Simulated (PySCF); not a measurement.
# [Si2PNH7]− (SMILES N[SiH2][P-][SiH3]): HF/STO-3G

What is the vertical singlet–triplet gap of [Si2PNH7]− at HF/STO-3G? 

The results are computed with PySCF 2.14.0.

### Step 1. The system as given

The species is [Si2PNH7]− (11 atoms), meant as a singlet with charge -1. As SMILES, `N[SiH2][P-][SiH3]`. The coordinates come from a GFN2-xTB relaxation. This is one conformer, not always the lowest.

Bond lengths: N1–Si2 1.755 Å, Si2–P3 2.166 Å, P3–Si4 2.156 Å, N1–H5 1.008 Å, N1–H6 1.009 Å, Si2–H7 1.471 Å, Si2–H8 1.488 Å, Si4–H9 1.487 Å, Si4–H10 1.480 Å, Si4–H11 1.469 Å. Some angles: N1–Si2–P3 114.7°, Si2–P3–Si4 98.0°, N1–Si2–H7 103.8°, N1–Si2–H8 106.4°, P3–Si2–H7 110.8°, P3–Si2–H8 115.3°, Si2–N1–H5 113.1°, Si2–N1–H6 115.5°, P3–Si4–H9 117.0°, P3–Si4–H10 117.0°.

### Step 2. The energy at HF/STO-3G

File input.py:

```python
from pyscf import gto, scf

mol = gto.M(
    atom='''
N     -1.121515     3.396405    -0.114952
Si    -0.525079     1.307993     2.391146
P      2.730881    -1.113351     1.857601
Si     1.545928    -2.896912    -1.609121
H     -0.328113     2.839729    -1.755688
H     -2.960048     3.789014    -0.438076
H     -0.162403     2.983934     4.578882
H     -2.944061    -0.030349     2.902544
H      1.353441    -1.259597    -3.884370
H     -0.954538    -4.149857    -1.601089
H      3.365508    -4.866990    -2.326858
''',
    basis='sto-3g',
    unit='bohr',
    spin=0,
    charge=-1,
    max_memory=1860,
    verbose=4,
)

mf = scf.RHF(mol)
mf.conv_tol = 1e-10
mf.kernel()
if not mf.converged:
    mf = mf.newton().run(mf.mo_coeff, mf.mo_occ)

etot = mf.e_tot
print('E = %.10f Eh' % etot)
```

On the command line:

```bash
$ OMP_NUM_THREADS=1 python input.py
```

Output:

```text
PySCF version 2.14.0

[... 63 lines left out ...]
converged SCF energy = -965.785923127062
E = -965.7859231271 Eh
```

Run time: 1 s. Hardware: 1 thread of Intel Xeon Platinum 8259CL at 2.50GHz (Skylake/Cascade Lake), shared host; peak memory 0.1 GiB.

### Step 3. The triplet at the same level

File run.py:

```python
from pyscf import gto

mol = gto.Mole()
mol.atom = '''
N   -0.593480   1.797300  -0.060830
Si  -0.277860   0.692160   1.265340
P    1.445120  -0.589160   0.983000
Si   0.818070  -1.532980  -0.851510
H   -0.173630   1.502720  -0.929070
H   -1.566390   2.005060  -0.231820
H   -0.085940   1.579030   2.423040
H   -1.557930  -0.016060   1.535960
H    0.716210  -0.666550  -2.055520
H   -0.505120  -2.196010  -0.847260
H    1.780950  -2.575500  -1.231320
'''
mol.spin = 2
mol.charge = -1
mol.max_memory = 1860
mol.verbose = 3
mol.basis = 'sto-3g'
mol.build()

myscf = mol.UHF()
myscf.conv_tol = 1e-10
myscf.kernel()
if not myscf.converged:
    myscf = myscf.newton().run(myscf.mo_coeff, myscf.mo_occ)

e_final = myscf.e_tot
print('E = %.10f Eh' % e_final)
```

On the command line:

```bash
$ OMP_NUM_THREADS=1 python run.py
```

Output:

```text
WARN: HOMO 0.242919965325102 >= LUMO -0.16002449226726

converged SCF energy = -965.566974433708  <S^2> = 2.0173997  2S+1 = 3.0115774
E = -965.5669744337 Eh
```

It took 1.8 s on 1 thread of Intel Xeon Platinum 8259CL at 2.50GHz (Skylake/Cascade Lake), shared host; peak memory 0.12 GiB.

### Step 4. Summary of results

Level: HF/STO-3G.

| quantity | value |
| --- | --- |
| singlet: total energy | -965.78592 Eh |
| singlet: HOMO energy | 2.75 eV |
| singlet: LUMO energy | 18.54 eV |
| singlet: HOMO–LUMO gap (to an unbound level, set by the basis) | 15.79 eV |
| triplet: total energy | -965.56697 Eh |
| triplet: HOMO energy (highest over α and β) | 9.38 eV |
| triplet: LUMO energy (lowest over α and β) | 13.19 eV |
| triplet: ⟨S²⟩ | 2.017 |
| vertical energy of the triplet above the singlet | 5.958 eV |

In words: At this shape the triplet lies 5.96 eV (575 kJ/mol) above the singlet. For an anion a state so high probably lies above electron detachment. In a minimal basis such a difference can be off by several eV, whatever the method. Mulliken charges (singlet) run from -0.61 on N1 to +0.60 on Si2. The HOMO (singlet) lies at positive energy, 2.75 eV: the electron is unbound at this level or held by a compact basis; values depend on the basis. Mulliken charges (triplet) run from -0.61 on N1 to +0.55 on Si2. The HOMO (triplet) lies at positive energy, 9.38 eV: the electron is unbound at this level or held by a compact basis; values depend on the basis.
